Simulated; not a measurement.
**ClH3OSeSi: energies of removing a hydrogen in Python**

Aim: energies of removing a hydrogen, for ClH3OSeSi, run from a script.

Computed with an electronic-structure code through its Python package. Level of theory: B3LYP/6-31G*.

## Step 1: The system

Bond lengths: O1–Si2 1.655 Å, Si2–Cl3 2.094 Å, Si2–Se4 2.307 Å, O1–H5 1.030 Å, Si2–H6 1.478 Å, Se4–H7 1.579 Å. Angles: O1–Si2–Cl3 108.5°, O1–Si2–Se4 111.8°, O1–Si2–H6 108.5°, Cl3–Si2–Se4 109.8°, Cl3–Si2–H6 110.9°, Se4–Si2–H6 107.3°, Si2–O1–H5 106.5°, Si2–Se4–H7 88.0°.

The script holds or builds the structure itself.

## Step 2: Script

File run_bde.py:

```python
# -*- coding: utf-8 -*-
"""Cost of removing each kind of hydrogen from ClH3OSeSi, fragments frozen."""

import dft as az


def single_point(molecule, charge=0, unpaired=0):
    calc = molecule.calculation().basis(gaussian="6-31G*").functional("B3LYP")
    if charge:
        calc = calc.charge(charge)
    if unpaired:
        calc = calc.spin("collinear", total=unpaired)
    return calc.run(threads=1).report["free_energy_ev"]

GEOMETRY = """
O    -0.94690    0.84390    0.89420
Si    0.41190   -0.01380    0.50000
Cl    0.00990   -2.05120    0.76540
Se    1.07230    0.37700   -1.67550
H    -1.68020    0.55100    0.23260
H     1.51550    0.42510    1.38000
H    -0.32120   -0.20000   -2.14240
"""

def without(molecule, index):
    rest = az.Crystal.molecule()
    for i, site in enumerate(molecule.cartesian_sites):
        if i != index:
            rest = rest.atom(site.symbol, site.position_ang)
    return rest

system = az.Crystal.molecule()
for line in GEOMETRY.strip().splitlines():
    symbol, *xyz = line.split()
    system = system.atom(symbol, [float(v) for v in xyz])

whole = single_point(system, 0)
hydrogen = single_point(az.Crystal.molecule().atom("H", (0, 0, 0)), 0, 1)
print(f"E(molecule) = {whole:.5f} eV, E(H) = {hydrogen:.5f} eV")
for index in [4, 5, 6]:
    radical = single_point(without(system, index), 0, 1)
    print(f"H{index}: homolysis {(radical + hydrogen - whole):.3f} eV")
```

## Step 3: Launch

The run is started by

```console
> python run_bde.py
```

The program printed:

```text
E(molecule) = -87841.58036 eV, E(H) = -13.61312 eV
H4: homolysis 4.851 eV
H5: homolysis 4.127 eV
H6: homolysis 3.366 eV
```

It took 46 s on 1 thread of Arm Neoverse V2, shared host; peak memory 0.37 GiB.

## Step 4: What the script built

Run 5 starts from these 6 atoms:

```xyz
6

O    -0.947    0.844    0.894
Si    0.412   -0.014    0.500
Cl    0.010   -2.051    0.765
Se    1.072    0.377   -1.675
H    -1.680    0.551    0.233
H     1.516    0.425    1.380
```

## Step 5: The runs side by side

The 5 runs, in the order started:

```tsv
run	system	unpaired or total moment	energy (eV)	<S²>	SCF cycles	CPU time (s)
1	ClH3OSeSi	not set	-87841.5804	0.00	17	3.7
2	H	1	-13.6131	0.75	8	0.04
3	ClH2OSeSi	1	-87823.1165	0.76	52	17
4	ClH2OSeSi	1	-87823.8406	0.75	20	6.2
5	ClH2OSeSi	1	-87824.6009	0.75	48	18
```

Totals carry meaning only in balanced differences at one level of theory.

## Step 6: Summary of results

```
                                              quantity                          value
weakest bond to hydrogen among those tried (homolysis)  H6 (counted from 0), 3.366 eV
                                         runs compared                              5
```

The fragments aren't relaxed and zero-point energy is left out, so these aren't bond dissociation enthalpies. All 5 runs converged (8 to 52 cycles). What to keep in mind:
- The geometry is a force-field or estimated start, not a minimum of this method, and the basis set is short of its limit. All parts are taken at fixed geometry, without zero-point energy.
- b3lyp holds the VWN-RPA fit, as in Gaussian; the form of ORCA and Turbomole is b3lyp5.
- The spin-orbit lowering of heavy atoms is left out.
